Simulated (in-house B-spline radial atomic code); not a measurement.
# Rf³⁸⁺: excited configurations in jj coupling

Aim: the energies of several excited configurations of Rf³⁸⁺ above a reference configuration, each from its own self-consistent run.

The numbers are computed with in-house B-spline radial atomic code version 1 (Dirac-Hartree-Fock, average of configuration, Fermi nucleus, basis-set limit), except any that are marked as measured or tabulated.

**1. What is computed**

```
element       : rutherfordium (Z = 104)
charge        : +38
electrons     : 66
configuration : 1s2 2s2 2p6 3s2 3p6 3d10 4s2 4p6 4d10 4f14 5s2 5p-2 5p+2
Hamiltonian   : Dirac-Coulomb
nucleus       : Fermi, rms radius 5.953 fm
```

In configurations, a minus sign after the shell means j = l − 1/2 and a plus sign j = l + 1/2; the count of electrons follows.

The configuration is taken from the isoelectronic series, and need not be the lowest at this charge.

Input settings:

```ini
Z = 104
electrons = 66.0
configuration = 1s2 2s2 2p6 3s2 3p6 3d10 4s2 4p6 4d10 4f14 5s2 5p-2 5p+2
hamiltonian = dirac
method = hf
spin_polarised = False
nucleus = fermi
rms_radius = 5.953235317554127
mass_number = 267
atomic_mass = 267.121787
speed_of_light = 137.035999084
```

The reference is known from an earlier run: -37990.013518 hartree in all. Up to eight levels, counted from the top:

| orbital | occupation | energy (eV) | <r> (bohr) |
| --- | --- | --- | --- |
| 4p3/2 | 4 | -2823.29 | 0.2929 |
| 4d3/2 | 4 | -2487.24 | 0.2847 |
| 4d5/2 | 6 | -2399.74 | 0.2950 |
| 4f5/2 | 6 | -1962.84 | 0.2736 |
| 4f7/2 | 8 | -1937.69 | 0.2783 |
| 5s1/2 | 2 | -1677.50 | 0.4930 |
| 5p1/2 | 2 | -1577.99 | 0.4991 |
| 5p3/2 | 2 | -1416.86 | 0.5546 |

**2. Run with 1s2 2s2 2p6 3s2 3p6 3d10 4s2 4p6 4d10 4f-5 4f+8 5s2 5p-1 5p+3 8s1**

The settings differ from step 1 so:

```diff
@@ -2,3 +2,3 @@
 electrons = 66.0
-configuration = 1s2 2s2 2p6 3s2 3p6 3d10 4s2 4p6 4d10 4f14 5s2 5p-2 5p+2
+configuration = 1s2 2s2 2p6 3s2 3p6 3d10 4s2 4p6 4d10 4f-5 4f+8 5s2 5p-1 5p+3 8s1
 hamiltonian = dirac
```

From the run's result record (rounded, not every field):

```text
{
  "status": "converged",
  "scf [iteration, energy, orbital gradient]": [
    [1, -37670.5814412, 9.03],
    [2, -37901.4258066, 3.1],
    [3, -37926.2219661, 1.06],
    [4, -37929.2765862, 0.355],
    [5, -37929.6299922, 0.118],
    [6, -37929.6752981, 0.00259],
    [7, -37929.6753135, 6.16e-05],
    [8, -37929.6753135, 5.8e-06],
    [9, -37929.6753135, 1.05e-07]
  ],
  "energy [hartree]": {"total": -37929.6753135, "kinetic": 50502.7128085, "nuclear": -98279.7005952, "coulomb": 10373.7733705, "exact_exchange": -526.460897252},
  "breit [hartree]": {"gaunt": 65.8251, "retardation": -6.779129, "frequency_dependence": -1.819868},
  "qed [hartree]": {"self_energy": 59.2899, "uehling": -18.2473, "wichmann_kroll": 1.096541},
  "recoil [hartree]": 0.04148331,
  "total_with_corrections [hartree]": -37830.2685888,
  "orbitals [hartree, bohr; first row names the columns]": [
    ["name", "occ", "eps", "<r>"],
    ["1s1/2", 2.0, -5859.6452, 0.011244],
    ["2s1/2", 2.0, -1198.0225, 0.046229],
    ["2p1/2", 2.0, -1161.5612, 0.036674],
    ["2p3/2", 4.0, -896.98672, 0.04864],
    ["3s1/2", 2.0, -353.7862, 0.12109],
    ["3p1/2", 2.0, -336.95727, 0.11287],
    ["3p3/2", 4.0, -273.35781, 0.13399],
    ["3d3/2", 4.0, -247.65875, 0.11481],
    ["3d5/2", 6.0, -236.00156, 0.12083],
    ["4s1/2", 2.0, -132.13145, 0.25831],
    ["4p1/2", 2.0, -124.09114, 0.25489],
    ["4p3/2", 4.0, -105.92202, 0.29155],
    ["4d3/2", 4.0, -93.418035, 0.28311],
    ["4d5/2", 6.0, -90.341692, 0.29322],
    ["4f5/2", 5.0, -74.345772, 0.27121],
    ["4f7/2", 8.0, -73.477333, 0.27588],
    ["5s1/2", 2.0, -63.038368, 0.48912],
    ["5p1/2", 1.0, -59.464276, 0.49419],
    ["5p3/2", 3.0, -53.286924, 0.54905],
    ["8s1/2", 1.0, -17.590766, 1.6707]
  ],
  "sum_r [bohr^k]": {"-1": 945.4223, "1": 16.00873, "2": 8.017853},
  "energy_minus_base [hartree]": 60.3382043,
  "energy_minus_base_with_corrections [hartree]": 60.266877
}
```

It took 1 s on 1 thread, shared host.

energy_minus_base is the energy less that of the reference run.

**3. Configuration 1s2 2s2 2p6 3s2 3p6 3d10 4s2 4p6 4d10 4f14 5s2 5p+4**

The settings differ from step 2 so:

```diff
@@ -2,3 +2,3 @@
 electrons = 66.0
-configuration = 1s2 2s2 2p6 3s2 3p6 3d10 4s2 4p6 4d10 4f-5 4f+8 5s2 5p-1 5p+3 8s1
+configuration = 1s2 2s2 2p6 3s2 3p6 3d10 4s2 4p6 4d10 4f14 5s2 5p+4
 hamiltonian = dirac
```

Results of the run:

```text
{
  "status": "converged",
  "scf [iteration, energy, orbital gradient]": [
    [1, -37717.8949068, 8.28],
    [2, -37947.8706765, 2.82],
    [3, -37974.533134, 0.925],
    [4, -37977.7478038, 0.326],
    [5, -37978.1072564, 0.103],
    [6, -37978.1560763, 0.00208],
    [7, -37978.1560904, 0.00014],
    [8, -37978.1560905, 1.06e-05],
    [9, -37978.1560905, 1.23e-07]
  ],
  "energy [hartree]": {"total": -37978.1560905, "kinetic": 50525.491957, "nuclear": -98481.8470238, "coulomb": 10511.9132895, "exact_exchange": -533.714313168},
  "breit [hartree]": {"gaunt": 65.80075, "retardation": -6.78051, "frequency_dependence": -1.830375},
  "qed [hartree]": {"self_energy": 59.25696, "uehling": -18.23323, "wichmann_kroll": 1.095648},
  "recoil [hartree]": 0.04153821,
  "total_with_corrections [hartree]": -37878.8053032,
  "orbitals [hartree, bohr; first row names the columns]": [
    ["name", "occ", "eps", "<r>"],
    ["1s1/2", 2.0, -5857.5313, 0.011244],
    ["2s1/2", 2.0, -1195.7056, 0.046227],
    ["2p1/2", 2.0, -1159.239, 0.036674],
    ["2p3/2", 4.0, -894.67335, 0.048636],
    ["3s1/2", 2.0, -351.40419, 0.12111],
    ["3p1/2", 2.0, -334.56897, 0.11291],
    ["3p3/2", 4.0, -271.00068, 0.13402],
    ["3d3/2", 4.0, -245.34892, 0.11488],
    ["3d5/2", 6.0, -233.6024, 0.12087],
    ["4s1/2", 2.0, -130.16803, 0.25894],
    ["4p1/2", 2.0, -122.11382, 0.25569],
    ["4p3/2", 4.0, -104.09996, 0.29222],
    ["4d3/2", 4.0, -91.656201, 0.28425],
    ["4d5/2", 6.0, -88.498422, 0.29475],
    ["4f5/2", 6.0, -72.408877, 0.27319],
    ["4f7/2", 8.0, -71.514636, 0.27812],
    ["5s1/2", 2.0, -61.773912, 0.49315],
    ["5p3/2", 4.0, -52.163947, 0.55436]
  ],
  "sum_r [bohr^k]": {"-1": 947.3657, "1": 14.74326, "2": 5.129388},
  "energy_minus_base [hartree]": 11.8574273,
  "energy_minus_base_with_corrections [hartree]": 11.7301626
}
```

Wall time 0.82 s (1 thread, shared host).

Radial density 4πr²n(r) and radial functions P(r) = rR(r):

| r (bohr) | 4πr²n | 5s1/2 | 5p3/2 |
| --- | --- | --- | --- |
| 0.00112 | 52.25 | 0.2623 | 0.0072 |
| 0.00166 | 78.59 | 0.3138 | 0.0144 |
| 0.00246 | 111.6 | 0.3588 | 0.0286 |
| 0.00365 | 146.2 | 0.3808 | 0.0556 |
| 0.00540 | 170.8 | 0.3529 | 0.1042 |
| 0.00799 | 173.1 | 0.2406 | 0.1864 |
| 0.0118 | 156.2 | 0.0185 | 0.3085 |
| 0.0175 | 152.9 | -0.2912 | 0.4551 |
| 0.0259 | 188.2 | -0.5345 | 0.5420 |
| 0.0384 | 204.5 | -0.4289 | 0.4013 |
| 0.0568 | 169.2 | 0.1795 | -0.0967 |
| 0.0841 | 193.4 | 0.7644 | -0.6729 |
| 0.125 | 181.5 | 0.2388 | -0.4695 |
| 0.184 | 132.8 | -0.9664 | 0.6533 |
| 0.273 | 143.3 | -0.4649 | 0.8449 |
| 0.404 | 57.19 | 1.4433 | -0.8616 |
| 0.598 | 18.18 | 1.4668 | -1.6241 |
| 0.885 | 1.646 | 0.3454 | -0.5875 |
| 1.31 | 0.007799 | 0.0152 | -0.0428 |
| 1.94 | 4.943e-07 | 0.0001 | -0.0003 |

On the record's full grid the radial density has clear maxima near r = 0.0066, 0.032, 0.10, 0.22 bohr.

**4. Configuration 1s2 2s2 2p6 3s2 3p6 3d10 4s2 4p6 4d10 4f14 5s2 5p-1 5p+3**

The settings differ from step 3 so:

```diff
@@ -2,3 +2,3 @@
 electrons = 66.0
-configuration = 1s2 2s2 2p6 3s2 3p6 3d10 4s2 4p6 4d10 4f14 5s2 5p+4
+configuration = 1s2 2s2 2p6 3s2 3p6 3d10 4s2 4p6 4d10 4f14 5s2 5p-1 5p+3
 hamiltonian = dirac
```

Results of the run:

```text
{
  "status": "converged",
  "scf [iteration, energy, orbital gradient]": [
    [1, -37724.950122, 8.92],
    [2, -37953.1160249, 3.21],
    [3, -37980.4952933, 1.07],
    [4, -37983.7445741, 0.353],
    [5, -37984.0979003, 0.122],
    [6, -37984.1480527, 0.00269],
    [7, -37984.1480698, 0.000127],
    [8, -37984.1480698, 8.64e-06],
    [9, -37984.1480698, 1.47e-07]
  ],
  "energy [hartree]": {"total": -37984.1480698, "kinetic": 50550.22462, "nuclear": -98522.8905619, "coulomb": 10520.881281, "exact_exchange": -532.363408862},
  "breit [hartree]": {"gaunt": 65.85252, "retardation": -6.780302, "frequency_dependence": -1.818234},
  "qed [hartree]": {"self_energy": 59.26267, "uehling": -18.24022, "wichmann_kroll": 1.096138},
  "recoil [hartree]": 0.04145846,
  "total_with_corrections [hartree]": -37884.734038,
  "orbitals [hartree, bohr; first row names the columns]": [
    ["name", "occ", "eps", "<r>"],
    ["1s1/2", 2.0, -5857.2272, 0.011244],
    ["2s1/2", 2.0, -1195.5003, 0.046228],
    ["2p1/2", 2.0, -1159.0672, 0.036673],
    ["2p3/2", 4.0, -894.46002, 0.048638],
    ["3s1/2", 2.0, -351.2237, 0.12112],
    ["3p1/2", 2.0, -334.42997, 0.1129],
    ["3p3/2", 4.0, -270.81081, 0.13405],
    ["3d3/2", 4.0, -245.1817, 0.11489],
    ["3d5/2", 6.0, -233.42266, 0.12088],
    ["4s1/2", 2.0, -130.00591, 0.25902],
    ["4p1/2", 2.0, -122.02147, 0.25565],
    ["4p3/2", 4.0, -103.92641, 0.29273],
    ["4d3/2", 4.0, -91.529862, 0.28446],
    ["4d5/2", 6.0, -88.343304, 0.29486],
    ["4f5/2", 6.0, -72.27049, 0.2734],
    ["4f7/2", 8.0, -71.361362, 0.27824],
    ["5s1/2", 2.0, -61.710141, 0.49305],
    ["5p1/2", 1.0, -58.164653, 0.49847],
    ["5p3/2", 3.0, -52.116316, 0.55432]
  ],
  "sum_r [bohr^k]": {"-1": 947.7605, "1": 14.69296, "2": 5.068894},
  "energy_minus_base [hartree]": 5.865448,
  "energy_minus_base_with_corrections [hartree]": 5.80142774
}
```

Wall time 0.84 s (1 thread, shared host).

**5. Energies above the reference**

| net move | configuration | energy above the reference (eV) | with Breit, QED, recoil (eV) | largest <r> (bohr) |
| --- | --- | --- | --- | --- |
| 5p1/2 → 5p3/2 | 1s2 2s2 2p6 3s2 3p6 3d10 4s2 4p6 4d10 4f14 5s2 5p-1 5p+3 | 159.61 | 157.86 | 0.554 |
| 2×5p1/2 → 2×5p3/2 | 1s2 2s2 2p6 3s2 3p6 3d10 4s2 4p6 4d10 4f14 5s2 5p+4 | 322.66 | 319.19 | 0.554 |
| 4f5/2, 5p1/2 → 5p3/2, 8s | 1s2 2s2 2p6 3s2 3p6 3d10 4s2 4p6 4d10 4f-5 4f+8 5s2 5p-1 5p+3 8s1 | 1641.89 | 1639.95 | 1.67 |

**Reading.** At the bottom stands 5p1/2 → 5p3/2 (159.61 eV), at the top 4f5/2, 5p1/2 → 5p3/2, 8s (1641.89 eV). Koopmans' estimate of the ionisation threshold is 1416.86 eV; 1 configuration exceeds it by over 2 % and could autoionise. These are averages over configurations, without correlation, not spectroscopic levels.
